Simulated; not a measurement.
# Sc3B2N: one candidate of a structure search, part 2 of 3

The task: take a trial cell of Sc3B2N to zero force and stress.

DFT PBE, scalar-relativistic, plane waves, PAW.

### 4 Coarse relaxation

Input file input.yaml:

```yaml
crystal:
  lattice:
    - [5.32598421, 0.0, 0.0]
    - [-2.66299211, 4.61243763, 0.0]
    - [0.0, 0.0, 3.55331733]
  atoms:
    - { symbol: Sc, position: [0.15682079, 0.84317921, 0.0] }
    - { symbol: Sc, position: [0.15682079, 0.31364158, 0.0] }
    - { symbol: Sc, position: [0.68635842, 0.84317921, 0.0] }
    - { symbol: B, position: [0.66666667, 0.33333333, 0.0] }
    - { symbol: B, position: [0.0, 0.0, 0.5] }
    - { symbol: "N", position: [0.66666667, 0.33333333, 0.5] }
basis:
  ecutwfc: 420
kpoints:
  mp_grid: { grid: [6, 6, 6] }
hamiltonian:
  xc: pbe
scf:
  occupations: { method: gaussian, width: 0.1 }
  lower_state_search: "off"
output:
  forces: true
  stress: true
  eigenvalues: true
relax:
  adjacent_minimum: "off"
  f_tol: 0.04
  max_steps: 70
  cell: { stress_tol: 0.4 }
```

The run is started by

```bash
$ dft run input.yaml --threads 1 --pin off --max-ram 2560MiB --backend cpu --events-out ev --progress --plain --runs-dir out
```

Log:

```text
Warning: RAYON_NUM_THREADS=1 ignored (pool sized by the plan → 1); use --threads N
Engine: dft, x86_64-unknown-linux-gnu
Pseudopotentials: kind: paw
Pseudopotential: Sc, paw, valence charge 11, recommended cutoff 420 eV (normal), Sc.paw
Pseudopotential: B, paw, valence charge 3, recommended cutoff 420 eV (normal), B.paw
Pseudopotential: N, paw, valence charge 5, recommended cutoff 420 eV (normal), N.paw
Functional definition: PBE
  parameter kappa = 0.804
  parameter beta = 0.06672455060314922
  exchange = pbe_x(kappa = kappa, mu = beta*pi^2/3)
  correlation = pbe_c(beta = beta)
Crystal: 6 atoms, lattice volume = 87.290 Å³
Basis set: ecut = 420 eV, 1721 PW (Γ), exchange–correlation on 72×72×48 points (8 copies of the dense FFT grid, shifted against one another)
Bands: 28, of which v1, the nominal top of the filled ones, is band 22 counted from 1 (21 counted from 0)
Symmetry: 12 space group operations
Space group: P-6m2 (ITA 187), of the structure as read, at distance tolerance 4.4e-5 Å
k-points: 28 of 216 (time reversal used)
Non-local potential: Sc, projectors of the file, l = 0: 3, l = 1: 2, l = 2: 3, l = 3: 1
Non-local potential: B, projectors of the file, l = 0: 2, l = 1: 2, l = 2: 1
Non-local potential: N, projectors of the file, l = 0: 2, l = 1: 2, l = 2: 1
PAW form: soft (Blöchl's): semilocal exchange-correlation on the pseudo side does not see the compensation charge
PAW one-centre angular grid: Sc, 590 points (default); XC on 64 Gauss nodes
PAW one-centre angular grid: B, 110 points (default); XC on 64 Gauss nodes
PAW one-centre angular grid: N, 110 points (default); XC on 64 Gauss nodes
Initial density: superposition of atomic densities (neutral atoms: chi_scale 0, normalization atom), corrected by the library's trained network
Initial wavefunctions: pseudopotential atomic-orbital guess
Functional: x = pbe(κ = 0.804, μ = 0.2195149727645171), c = pbe(β = 0.06672455060314922)
SCF iter   1: F=—  HF=-7097.607699 eV  |F-HF|=—  |Δ(HF+E_count)|=         —  Δρ=1.32e-2  dr2=3.10e-1  ethr=1.77e-3  ⟨swp⟩=4.6  Hψ=3298  notcnv=0
preconditioner: auto → Kerker (q_TF=auto, 2.434 Å⁻¹)  [metal: Δε(μ)=0.024 eV  Ē_g=5.337 eV  σ=0.100 eV  W_gap=0.13  n_scr=26 (ndim 8)  ℏωp=17.8 eV  f_vac=0.000  D(μ)=4.26/eV (n_scr^D=44)]
SCF iter   2: F=—  HF=-7097.577574 eV  |F-HF|=—  |Δ(HF+E_count)|=   3.01e-2  Δρ=6.62e-3  dr2=8.28e-2  ethr=7.05e-4  ⟨swp⟩=1.2  Hψ=1013  notcnv=0
SCF iter   3: F=—  HF=-7097.566893 eV  |F-HF|=—  |Δ(HF+E_count)|=   1.07e-2  Δρ=1.05e-3  dr2=1.14e-3  ethr=1.88e-4  ⟨swp⟩=1.9  Hψ=869  notcnv=0  defer=1
SCF iter   4: F=—  HF=-7097.566792 eV  |F-HF|=—  |Δ(HF+E_count)|=   1.01e-4  Δρ=2.14e-4  dr2=6.13e-5  ethr=2.58e-6  ⟨swp⟩=2.2  Hψ=975  notcnv=0  defer=1
SCF iter   5: F=—  HF=-7097.566768 eV  |F-HF|=—  |Δ(HF+E_count)|=   2.42e-5  Δρ=5.90e-5  dr2=3.28e-6  ethr=1.39e-7  ⟨swp⟩=2.6  Hψ=1180  notcnv=0  defer=11
SCF iter   6: F=—  HF=-7097.566768 eV  |F-HF|=—  |Δ(HF+E_count)|=   4.88e-8  Δρ=1.53e-5  dr2=2.11e-7  ethr=7.46e-9  ⟨swp⟩=2.1  Hψ=1158  notcnv=0  defer=12
SCF iter   7: F=-7097.566768 eV  HF=-7097.566768 eV  |F-HF|=1.20e-9  |Δ(HF+E_count)|=   3.56e-8  Δρ=3.90e-6  dr2=1.57e-8  ethr=2.27e-10  ⟨swp⟩=6.6  Hψ=2754  notcnv=0
SCF 1 converged in 7 iterations: F = -7097.566768 eV  dr2 = 1.57e-8
relax step   1: F+E_penalty+E_count = -7097.56676797 eV  Δ(F+E_penalty+E_count) = +0.000e0 eV  max|allowed force component| = 2.440e0 eV/Å  Δτ_max = 0.0000 Å  P = +7.925 GPa  Ω = 87.290 Å³  (7 SCF iters, dr2 threshold 1.00e-7 eV, accepted)
Crystal: 6 atoms, lattice volume = 91.925 Å³
Basis set: ecut = 420 eV, 1811 PW (Γ), exchange–correlation on 72×72×48 points (8 copies of the dense FFT grid, shifted against one another)
Initial density: handed on by an earlier stage of this run
Initial wavefunctions: those handed on with the density
SCF iter   1: F=—  HF=-7099.350638 eV  |F-HF|=—  |Δ(HF+E_count)|=         —  Δρ=2.92e-2  dr2=1.45e0  ethr=3.10e-3  ⟨swp⟩=8.4  Hψ=3827  notcnv=0
preconditioner: auto → Kerker (q_TF=auto, 2.413 Å⁻¹)  [metal: Δε(μ)=0.061 eV  Ē_g=5.514 eV  σ=0.100 eV  W_gap=0.32  n_scr=26 (ndim 8)  ℏωp=17.3 eV  f_vac=0.000  D(μ)=5.36/eV (n_scr^D=56)]
SCF iter   2: F=—  HF=-7099.158056 eV  |F-HF|=—  |Δ(HF+E_count)|=   1.93e-1  Δρ=1.38e-2  dr2=4.14e-1  ethr=3.10e-3  ⟨swp⟩=1.9  Hψ=1078  notcnv=0  defer=25
SCF iter   3: F=—  HF=-7099.070770 eV  |F-HF|=—  |Δ(HF+E_count)|=   8.73e-2  Δρ=2.36e-3  dr2=1.10e-2  ethr=9.41e-4  ⟨swp⟩=2.2  Hψ=1075  notcnv=0  defer=25
SCF iter   4: F=—  HF=-7099.068347 eV  |F-HF|=—  |Δ(HF+E_count)|=   2.42e-3  Δρ=5.24e-4  dr2=4.06e-4  ethr=2.50e-5  ⟨swp⟩=2.0  Hψ=1094  notcnv=0  defer=20
SCF iter   5: F=—  HF=-7099.068309 eV  |F-HF|=—  |Δ(HF+E_count)|=   3.87e-5  Δρ=2.03e-4  dr2=4.67e-5  ethr=9.22e-7  ⟨swp⟩=2.2  Hψ=1004  notcnv=0  defer=20
SCF iter   6: F=—  HF=-7099.068315 eV  |F-HF|=—  |Δ(HF+E_count)|=   6.23e-6  Δρ=3.98e-5  dr2=1.43e-6  ethr=1.06e-7  ⟨swp⟩=2.5  Hψ=1189  notcnv=0  defer=20
SCF iter   7: F=-7099.068315 eV  HF=-7099.068315 eV  |F-HF|=3.34e-8  |Δ(HF+E_count)|=   3.58e-7  Δρ=1.05e-5  dr2=1.03e-7  ethr=1.36e-9  ⟨swp⟩=8.7  Hψ=3331  notcnv=0
SCF 2 converged in 7 iterations: F = -7099.068315 eV  dr2 = 1.03e-7
relax step   2: F+E_penalty+E_count = -7099.06831512 eV  Δ(F+E_penalty+E_count) = -1.502e0 eV  max|allowed force component| = 5.382e-1 eV/Å  Δτ_max = 0.0495 Å  P = +1.688 GPa  Ω = 91.925 Å³  energy of the carried Pulay correction = -4.811e-3 eV  (7 SCF iters, dr2 threshold 6.00e-7 eV, accepted)
Crystal: 6 atoms, lattice volume = 91.808 Å³
Basis set: ecut = 420 eV, 1775 PW (Γ), exchange–correlation on 72×72×48 points (8 copies of the dense FFT grid, shifted against one another)
iter 1 solved again at ethr=1.16e-3 eV; its pass at ethr=3.10e-3 eV (dr2=5.12e-1 eV) is discarded
SCF iter   1: F=—  HF=-7100.009937 eV  |F-HF|=—  |Δ(HF+E_count)|=         —  Δρ=1.71e-2  dr2=5.11e-1  ethr=1.16e-3  ⟨swp⟩=1.0  Hψ=4654  notcnv=0
preconditioner: auto → Kerker (q_TF=auto, 2.414 Å⁻¹)  [metal: Δε(μ)=0.061 eV  Ē_g=5.645 eV  σ=0.100 eV  W_gap=0.33  n_scr=26 (ndim 8)  ℏωp=17.3 eV  f_vac=0.000  D(μ)=5.30/eV (n_scr^D=56)]
SCF iter   2: F=—  HF=-7099.928487 eV  |F-HF|=—  |Δ(HF+E_count)|=   8.14e-2  Δρ=7.94e-3  dr2=1.18e-1  ethr=1.16e-3  ⟨swp⟩=1.4  Hψ=822  notcnv=0
SCF iter   3: F=—  HF=-7099.902063 eV  |F-HF|=—  |Δ(HF+E_count)|=   2.64e-2  Δρ=1.57e-3  dr2=4.25e-3  ethr=2.68e-4  ⟨swp⟩=2.0  Hψ=962  notcnv=0  defer=2
SCF iter   4: F=—  HF=-7099.901165 eV  |F-HF|=—  |Δ(HF+E_count)|=   8.97e-4  Δρ=4.01e-4  dr2=2.39e-4  ethr=9.66e-6  ⟨swp⟩=2.0  Hψ=1026  notcnv=0  defer=2
SCF iter   5: F=—  HF=-7099.901127 eV  |F-HF|=—  |Δ(HF+E_count)|=   3.87e-5  Δρ=7.93e-5  dr2=8.64e-6  ethr=5.43e-7  ⟨swp⟩=2.0  Hψ=1010  notcnv=0  defer=2
SCF iter   6: F=-7099.901126 eV  HF=-7099.901126 eV  |F-HF|=9.22e-9  |Δ(HF+E_count)|=   3.38e-7  Δρ=1.99e-5  dr2=3.38e-7  ethr=1.36e-9  ⟨swp⟩=7.4  Hψ=3497  notcnv=0
SCF 3 converged in 6 iterations: F = -7099.901126 eV  dr2 = 3.38e-7
relax step   3: F+E_penalty+E_count = -7099.90112643 eV  Δ(F+E_penalty+E_count) = -8.328e-1 eV  max|allowed force component| = 1.890e-1 eV/Å  Δτ_max = 0.0137 Å  P = +2.366 GPa  Ω = 91.808 Å³  energy of the carried Pulay correction = -4.693e-3 eV  (6 SCF iters, dr2 threshold 6.00e-7 eV, accepted)
[... from here on, the SCF cycles and remarks between the steps are left out ...]
relax step   4: F+E_penalty+E_count = -7100.65903086 eV  Δ(F+E_penalty+E_count) = -7.579e-1 eV  max|allowed force component| = 4.538e-1 eV/Å  Δτ_max = 0.0012 Å  P = +3.160 GPa  Ω = 92.453 Å³  energy of the carried Pulay correction = -5.344e-3 eV  (6 SCF iters, dr2 threshold 6.00e-7 eV, accepted)
relax step   5: F+E_penalty+E_count = -7101.18327957 eV  Δ(F+E_penalty+E_count) = -5.242e-1 eV  max|allowed force component| = 4.821e-3 eV/Å  Δτ_max = 0.0302 Å  P = +5.262 GPa  Ω = 91.945 Å³  energy of the carried Pulay correction = -4.832e-3 eV  (7 SCF iters, dr2 threshold 6.00e-7 eV, accepted)
relax step   6: F+E_penalty+E_count = -7101.41164251 eV  Δ(F+E_penalty+E_count) = -2.284e-1 eV  max|allowed force component| = 1.733e-1 eV/Å  Δτ_max = 0.0085 Å  P = +0.799 GPa  Ω = 97.646 Å³  energy of the carried Pulay correction = -1.042e-2 eV  (7 SCF iters, dr2 threshold 6.00e-7 eV, accepted)
relax step   7: F+E_penalty+E_count = -7101.41051878 eV  Δ(F+E_penalty+E_count) = +1.124e-3 eV  max|allowed force component| = 1.066e-1 eV/Å  Δτ_max = 0.0265 Å  P = -1.516 GPa  Ω = 101.838 Å³  energy of the carried Pulay correction = -1.431e-2 eV  (6 SCF iters, dr2 threshold 6.00e-7 eV, accepted)
relax step   8: F+E_penalty+E_count = -7101.43101140 eV  Δ(F+E_penalty+E_count) = -2.049e-2 eV  max|allowed force component| = 1.918e-2 eV/Å  Δτ_max = 0.0130 Å  P = +0.467 GPa  Ω = 99.124 Å³  energy of the carried Pulay correction = -1.181e-2 eV  (6 SCF iters, dr2 threshold 6.00e-7 eV, accepted)
relax step   9: F+E_penalty+E_count = -7101.43147472 eV  Δ(F+E_penalty+E_count) = -4.633e-4 eV  max|allowed force component| = 4.938e-5 eV/Å  Δτ_max = 0.0003 Å  P = -0.034 GPa  Ω = 99.506 Å³  energy of the carried Pulay correction = -1.217e-2 eV  (6 SCF iters, dr2 threshold 6.00e-7 eV, accepted)
relax step  10: F+E_penalty+E_count = -7101.62897397 eV  Δ(F+E_penalty+E_count) = -1.975e-1 eV  max|allowed force component| = 9.546e-3 eV/Å  Δτ_max = 0.0000 Å  P = +1.892 GPa  Ω = 99.506 Å³  stress off target by 2.91e0 GPa  SCF on the basis re-selected at this cell (its energy is not comparable with the rows above)  (6 SCF iters)
relax step  11: F+E_penalty+E_count = -7101.66120457 eV  Δ(F+E_penalty+E_count) = -3.223e-2 eV  max|allowed force component| = 1.280e-2 eV/Å  Δτ_max = 0.0081 Å  P = +0.575 GPa  Ω = 102.198 Å³  energy of the carried Pulay correction = -2.983e-3 eV  (6 SCF iters, dr2 threshold 6.00e-7 eV, accepted)
relax step  12: F+E_penalty+E_count = -7101.66335193 eV  Δ(F+E_penalty+E_count) = -2.147e-3 eV  max|allowed force component| = 1.101e-2 eV/Å  Δτ_max = 0.0050 Å  P = +0.064 GPa  Ω = 103.396 Å³  energy of the carried Pulay correction = -4.451e-3 eV  (6 SCF iters, dr2 threshold 6.00e-7 eV, accepted)
iter 1 solved again at ethr=6.95e-8 eV; its pass at ethr=3.10e-3 eV (dr2=3.06e-5 eV) is discarded
SCF iter   1: F=—  HF=-7101.668219 eV  |F-HF|=—  |Δ(HF+E_count)|=         —  Δρ=1.42e-4  dr2=3.35e-6  ethr=6.95e-8  ⟨swp⟩=3.9  Hψ=5577  notcnv=0
preconditioner: auto → Kerker (q_TF=auto, 2.366 Å⁻¹)  [metal: Δε(μ)=0.023 eV  Ē_g=4.709 eV  σ=0.100 eV  W_gap=0.13  n_scr=20 (ndim 8)  ℏωp=15.5 eV  f_vac=0.000  D(μ)=3.45/eV (n_scr^D=20)]
SCF iter   2: F=—  HF=-7101.668172 eV  |F-HF|=—  |Δ(HF+E_count)|=   4.68e-5  Δρ=7.33e-5  dr2=7.01e-7  ethr=7.61e-9  ⟨swp⟩=2.0  Hψ=994  notcnv=0
SCF iter   3: F=—  HF=-7101.668176 eV  |F-HF|=—  |Δ(HF+E_count)|=   4.22e-6  Δρ=9.49e-6  dr2=2.16e-8  ethr=1.59e-9  ⟨swp⟩=2.0  Hψ=1067  notcnv=0
iter 4 did not close the SCF: its close was put off for the readings that it lacked (scf_convergence_deferred on its scf_iter line)
SCF iter   4: F=-7101.668176 eV  HF=-7101.668176 eV  |F-HF|=1.49e-10  |Δ(HF+E_count)|=   6.87e-8  Δρ=1.10e-6  dr2=1.91e-9  ethr=4.90e-11  ⟨swp⟩=2.0  Hψ=1070  notcnv=0
iter 5 did not close the SCF: its close was put off for the readings that it lacked (scf_convergence_deferred on its scf_iter line)
SCF iter   5: F=-7101.668176 eV  HF=-7101.668176 eV  |F-HF|=7.73e-11  |Δ(HF+E_count)|=  2.16e-10  Δρ=3.13e-7  dr2=2.25e-10  ethr=4.35e-12  ⟨swp⟩=2.0  Hψ=1058  notcnv=0
SCF iter   6: F=-7101.668176 eV  HF=-7101.668176 eV  |F-HF|=1.91e-11  |Δ(HF+E_count)|=  1.82e-12  Δρ=9.81e-8  dr2=2.52e-11  ethr=1.00e-12  ⟨swp⟩=2.6  Hψ=2228  notcnv=0
SCF 13 converged in 6 iterations: F = -7101.668176 eV  dr2 = 2.52e-11
relax step  13: F+E_penalty+E_count = -7101.66817610 eV  Δ(F+E_penalty+E_count) = -4.824e-3 eV  max|allowed force component| = 1.087e-2 eV/Å  Δτ_max = 0.0000 Å  P = +0.073 GPa  Ω = 103.396 Å³  stress off target by 1.05e-1 GPa  SCF on the basis re-selected at this cell (its energy is not comparable with the rows above)  (6 SCF iters)
basis re-selected at this cell: Δ(F+E_penalty+E_count) = -4.824e-3 eV, ΔP = +0.009 GPa vs the last step (what re-selecting the basis moved, of the pressure what is left beyond the Pulay correction that the steps carried, after the strain that the cell walked since its last selection, with what the two solves' SCF thresholds leave and, on support functions, any second-order correction that the steps lacked; it is no measure of the basis error at this ecutwfc). This SCF's stress stands 1.05e-1 GPa from its target on what of the cell is left free (relax.cell.stress_tol is 4.00e-1 GPa) and its largest allowed force component is 1.09e-2 eV/Å (relax.f_tol is 4.00e-2 eV/Å): within both
SCF converged after 6 iterations
Free energy (F): -7101.668176 eV
Harris-Foulkes:  -7101.668176 eV  (|F-HF|=1.91e-11)
Internal energy: -7101.650932 eV  (E = F + TS)
E sigma→0 (E₀):  -7101.659554 eV
Entropy (-TS):   -0.017244 eV (-2.874 meV/atom)
Fermi energy:    8.560956 eV
--- Per-component energies (eV) ---
  E_band       = -526.377348
  E_kinetic    = 1008.245780
  E_local      = -3088.284021  (includes V_loc(G=0)·N_el)
  E_nonlocal   = 322.282613
  E_hartree    = 1071.439979
  E_xc         = -434.799920
  E_vxc        = -536.714060  (∫ρ·V_xc dr)
  E_paw        = -3152.297941  (= ΣΔE_a)
  E_vpaw       = -374.787910  (= ΣTr[D̂ρ^β])
  E_aug_tail   = 0.000121  (compensation charges beyond the density's cutoff)
  E_ewald      = -2828.237544
  E_smearing   = -0.017244  (= −TS)
  E_closure    = -0.000000  (closes the sum)
  Σ components = -7101.668176   (vs F -7101.668176, Δ=0.00e0)
--- Forces (eV/Å), atoms counted from 1 ---
  atom   1  Sc     0.00941283    -0.00543450    -0.00000000
  atom   2  Sc    -0.00000000     0.01086900     0.00000000
  atom   3  Sc    -0.00941283    -0.00543450    -0.00000000
  atom   4  B      0.00000000    -0.00000000    -0.00000000
  atom   5  B     -0.00000000    -0.00000000    -0.00000000
  atom   6  N      0.00000000     0.00000000     0.00000000
  max |Σ_I F_I| component: 6.04e-17 eV/Å
--- Stress (GPa, compression-positive) ---
        0.104850      -0.000000       0.000000
       -0.000000       0.104850       0.000000
        0.000000       0.000000       0.009208
  P = ⅓ Tr σ = 0.0730 GPa (0.730 kbar)
--- Band table (eV; the first three rows and the last of 28) ---
  k-point 0: bands = ["-40.9276", "-40.8932", "-40.8932", "-19.7796", "-19.7796", "-19.6621", "-19.6510", "-19.3442", "-19.3442", "-19.1265", "-19.0979", "-19.0979", "-8.9715", "-0.3060", "1.2562", "2.4106", "2.4106", "5.8494", "5.8494", "6.2814", "7.9809", "8.1874", "8.5087", "8.5087", "9.8992", "9.9060", "9.9060", "10.7843"]
  k-point 1: bands = ["-40.8994", "-40.8657", "-40.8657", "-19.7540", "-19.7540", "-19.6296", "-19.6296", "-19.3408", "-19.3227", "-19.3227", "-19.3016", "-19.3016", "-8.8385", "-0.8075", "1.6674", "2.8334", "2.8334", "6.3830", "6.3830", "6.3938", "7.8200", "8.6581", "8.9443", "8.9443", "9.4748", "9.4748", "10.0734", "10.7520"]
  k-point 2: bands = ["-40.8425", "-40.8100", "-40.8100", "-19.7550", "-19.7058", "-19.7058", "-19.6998", "-19.6998", "-19.5866", "-19.5612", "-19.2703", "-19.2703", "-8.5426", "-1.7180", "2.5957", "3.9930", "3.9930", "5.8945", "7.1009", "7.1009", "8.0101", "8.8663", "8.8663", "9.3591", "9.8877", "9.8877", "10.2501", "10.2501"]
  k-point 27: bands = ["-40.8026", "-40.7931", "-40.7819", "-19.9345", "-19.9142", "-19.8955", "-19.6658", "-19.6316", "-19.6090", "-19.4297", "-19.3477", "-19.2572", "-8.3767", "-2.1280", "3.2458", "5.1401", "5.2852", "5.5880", "6.7213", "6.9299", "7.6285", "7.8166", "8.6697", "8.7186", "9.1312", "9.5857", "9.8422", "10.4408"]
--- Relaxed structure (11 steps of the walk, 11 accepted, 2 SCFs on fresh bases) ---
  F+E_penalty+E_count = -7101.66817610 eV   max|allowed force component| = 1.087e-2 eV/Å   (the final SCF, on the basis selected at the relaxed cell)
  cell:  # Å, volume = 103.3962 Å³
    - [6.518651476928626, 3.533192244196706e-9, -7.829163044110873e-28]
    - [-3.2593257415241474, 5.645317775670545, -1.2509426566114678e-18]
    - [1.1570379879670388e-33, -9.636978492617617e-19, 2.809691201809599]
  atoms:
    - { symbol: Sc, position: [0.1629787779944128, 0.8370212220055868, 1.4790890751991534e-19] }
    - { symbol: Sc, position: [0.1629787779944129, 0.3259575559888259, -2.9581781531754775e-19] }
    - { symbol: Sc, position: [0.6740424440111739, 0.8370212220055868, 1.4790890779762755e-19] }
    - { symbol: B, position: [0.6666666666666667, 0.3333333333333333, 3.057413786714737e-33] }
    - { symbol: B, position: [-9.520422798075296e-18, -2.928460743123471e-19, 0.49999999999999994] }
    - { symbol: N, position: [0.6666666666666667, 0.3333333333333333, 0.49999999999999994] }
```

It took 46 s on 1 thread of Intel Xeon 6975P-C (Granite Rapids), shared host; peak memory 0.41 GiB.

Step by step:

| step | E - E(step 1) (eV/cell) | largest force component (eV/Å) | pressure (GPa) | volume (Å³) |
| --- | --- | --- | --- | --- |
| 1 | 0.0000 | 2.4399 | 7.92 | 87.29 |
| 2 | -1.5015 | 0.5382 | 1.69 | 91.92 |
| 3 | -2.3344 | 0.1890 | 2.37 | 91.81 |
| 4 | -3.0923 | 0.4538 | 3.16 | 92.45 |
| 5 | -3.6165 | 0.0048 | 5.26 | 91.95 |
| 6 | -3.8449 | 0.1733 | 0.80 | 97.65 |
| 7 | -3.8438 | 0.1066 | -1.52 | 101.84 |
| 8 | -3.8642 | 0.0192 | 0.47 | 99.12 |
| 9 | -3.8647 | 0.0000 | -0.03 | 99.51 |
| 10 | -4.0622 | 0.0095 | 1.89 | 99.51 |
| 11 | -4.0944 | 0.0128 | 0.58 | 102.20 |
| 12 | -4.0966 | 0.0110 | 0.06 | 103.40 |
| 13 | -4.1014 | 0.0109 | 0.07 | 103.40 |

Step 1 is the start. Steps 10, 13 each repeat the geometry before them on a plane-wave basis chosen anew, so the energy can jump there without any move.

|  | before | after | change |
| --- | --- | --- | --- |
| a (Å) | 5.326 | 6.519 | +22.4 % |
| b (Å) | 5.326 | 6.519 | +22.4 % |
| c (Å) | 3.553 | 2.810 | -20.9 % |
| volume (Å³/atom) | 14.55 | 17.23 | +18.5 % |
| shortest distance (Å) | 1.777 | 1.405 | -20.9 % |
| space group (0.01 Å) | P-6m2 | P-6m2 | same |

The run keeps the 12 symmetry operations of the start, so it could not have lowered the symmetry.

### 5 Spin check on a coarse mesh

Input file input.yaml:

```yaml
crystal:
  lattice:
    - [6.5186514769, 0.0, 0.0]
    - [-3.2593257385, 5.6453177774, 0.0]
    - [0.0, 0.0, 2.8096912018]
  atoms:
    - { symbol: Sc, position: [0.162978778, 0.837021222, 0.0] }
    - { symbol: Sc, position: [0.162978778, 0.325957556, 0.0] }
    - { symbol: Sc, position: [0.674042444, 0.837021222, 0.0] }
    - { symbol: B, position: [0.6666666667, 0.3333333333, 0.0] }
    - { symbol: B, position: [0.0, 0.0, 0.5] }
    - { symbol: "N", position: [0.6666666667, 0.3333333333, 0.5], spin: 1.0 }
basis:
  ecutwfc: 420
kpoints:
  mp_grid: { grid: [3, 3, 6] }
hamiltonian:
  xc: pbe
scf:
  occupations: { method: gaussian, width: 0.1 }
  lower_state_search: "off"
output:
  forces: true
  stress: true
  eigenvalues: true
  populations: true
magnetization:
  spin_polarized: true
```

The run is started by

```bash
$ dft run input.yaml --threads 1 --pin off --max-ram 2560MiB --backend cpu --events-out ev --progress --plain --runs-dir out
```

Log, shortened:

```text
[...]
SCF converged after 17 iterations
Magnetization: -0.0000 μB (22.0000 up, 22.0000 down)
Absolute magnetization: 0.0000 μB (∫|ρ↑−ρ↓|, with the PAW one-centre terms)
Spin contamination: 0.0000 ħ² per cell (⟨S²⟩ above its minimum at these occupations)
[...]
       -0.000000       0.119314       0.000000
        0.000000       0.000000       0.013441
  P = ⅓ Tr σ = 0.0840 GPa (0.840 kbar)
--- Band table (eV; the first three rows and the last of 24) ---
[...]
--- Löwdin populations: 6 sites ---
  site symbol       q [e]    m [muB]
     0     Sc     10.4667    -0.0000
     1     Sc     10.4667    -0.0000
     2     Sc     10.4667    -0.0000
     3      B      3.0576     0.0000
     4      B      3.9536     0.0000
     5      N      5.3241    -0.0000
  spilling = 0.006018 (of n_electrons = 44.000000)
```

It took 8 s on 1 thread of Intel Xeon 6975P-C (Granite Rapids), shared host; peak memory 0.39 GiB.

Site by site:

```tsv
atom	Löwdin electrons
Sc1	10.47
Sc2	10.47
Sc3	10.47
B4	3.06
B5	3.95
N6	5.32
```

The Löwdin counts miss 0.26 of the 44 electrons, which the atomic orbitals do not span, so they are no charges.

The same cell is solved with trial moments on N. The largest site moment that stays is 0.00 μB and the cell's total 0.00 μB. The workflow keeps spin only above 0.25 μB on a site, so the next run goes without spin.

(Part 2 of 3 ends here.)
